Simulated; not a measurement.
# CoMoP2: one candidate structure

Where does CoMoP2 go from the start given, structure listed in a database for this formula (P6_3/mmc, No. 194)?

Method: DFT PBE, scalar-relativistic, plane waves, PAW.

1 further run of the same task is left out (it didn't finish).

## 1. The structure to begin with

It takes space group P6_3/mmc (No. 194, hexagonal). Conventional cell: a = 3.294 Å, b = 3.294 Å, c = 11.106 Å, α = 90.00°, β = 90.00°, γ = 120.00°. Co (site symmetry -3m) has 6 P at 2.25 Å in its first shell of neighbours. Mo (site symmetry -6m2) has 6 P at 2.46 Å and 2 Co at 2.78 Å in its first shell of neighbours. P (site symmetry 3m) has 3 Co at 2.25 Å and 3 Mo at 2.46 Å in its first shell of neighbours.

Coordinates:

```cif
data_structure
_symmetry_space_group_name_H-M 'P6_3/mmc'
_symmetry_Int_Tables_number 194
_cell_length_a 3.2941
_cell_length_b 3.2941
_cell_length_c 11.1064
_cell_angle_alpha 90.000
_cell_angle_beta 90.000
_cell_angle_gamma 120.000
_cell_volume 104.37
loop_
_atom_site_label
_atom_site_type_symbol
_atom_site_symmetry_multiplicity
_atom_site_Wyckoff_symbol
_atom_site_fract_x
_atom_site_fract_y
_atom_site_fract_z
_atom_site_occupancy
Co1 Co 2 a 0.00000 0.00000 0.00000 1
Mo1 Mo 2 b 0.00000 0.00000 0.25000 1
P1 P 4 f 0.33333 0.66667 0.10881 1
```

(A quick probe on a coarse mesh, which set the mesh and smearing, is not shown.)

## 3. Full relaxation

File input.yaml:

```yaml
crystal:
  lattice:
    - [3.2941430499, 0.0, 0.0]
    - [-1.647071525, 2.8528115649, 0.0]
    - [0.0, 0.0, 11.10635471]
  atoms:
    - { symbol: Co, position: [0.0, 0.0, 0.0] }
    - { symbol: Co, position: [0.0, 0.0, 0.5] }
    - { symbol: Mo, position: [0.0, 0.0, 0.25] }
    - { symbol: Mo, position: [0.0, 0.0, 0.75] }
    - { symbol: P, position: [0.33333333, 0.66666667, 0.10880714] }
    - { symbol: P, position: [0.66666667, 0.33333333, 0.89119286] }
    - { symbol: P, position: [0.66666667, 0.33333333, 0.60880714] }
    - { symbol: P, position: [0.33333333, 0.66666667, 0.39119286] }
basis:
  ecutwfc: 420
kpoints:
  mp_grid: { grid: [12, 12, 4] }
hamiltonian:
  xc: pbe
scf:
  occupations: { method: gaussian, width: 0.1 }
output:
  forces: true
  stress: true
  eigenvalues: true
relax:
  adjacent_minimum: "off"
  f_tol: 0.01
  max_steps: 80
  cell: { stress_tol: 0.05 }
```

Started as:

```console
> dft run input.yaml --threads 1 --pin off --max-ram 2560MiB --backend cpu --events-out ev --progress --plain --runs-dir out
```

What does the calculation give?

**Answer**, as computed:

Formation energies count from the elements, computed with the same settings in runs not shown here.

```
                          quantity                                                                        value
                              cell  a = 3.306 Å, b = 3.306 Å, c = 11.169 Å, α = 90.00°, β = 90.00°, γ = 120.00°
                       space group                                                           P6_3/mmc (No. 194)
                            volume                                                                13.22 Å³/atom
                   gap on the mesh                                                                 none (metal)
formation energy from the elements                                                               -0.650 eV/atom
```

**Reading.** The space group stayed P6_3/mmc, and from the first guess the volume went from 13.05 to 13.22 Å³/atom. With -0.65 eV/atom it lies under the elements, which doesn't yet make it stable against other compounds of them. A spin-polarised run here lost its starting moments, which speaks against magnetism, though one start doesn't rule it out.

Timing: 3 timed runs behind this (inputs of 8 atoms; 1 unconverged or failed) lasted 42 s to 3.8 min of wall time each, on one thread of AMD EPYC 7571. For example: PBE single point, 42 s; PBE cell relaxation, 3.8 min. The times give a sense of scale, and aren't a controlled comparison. The hosts were shared with other jobs. The program was a development build.
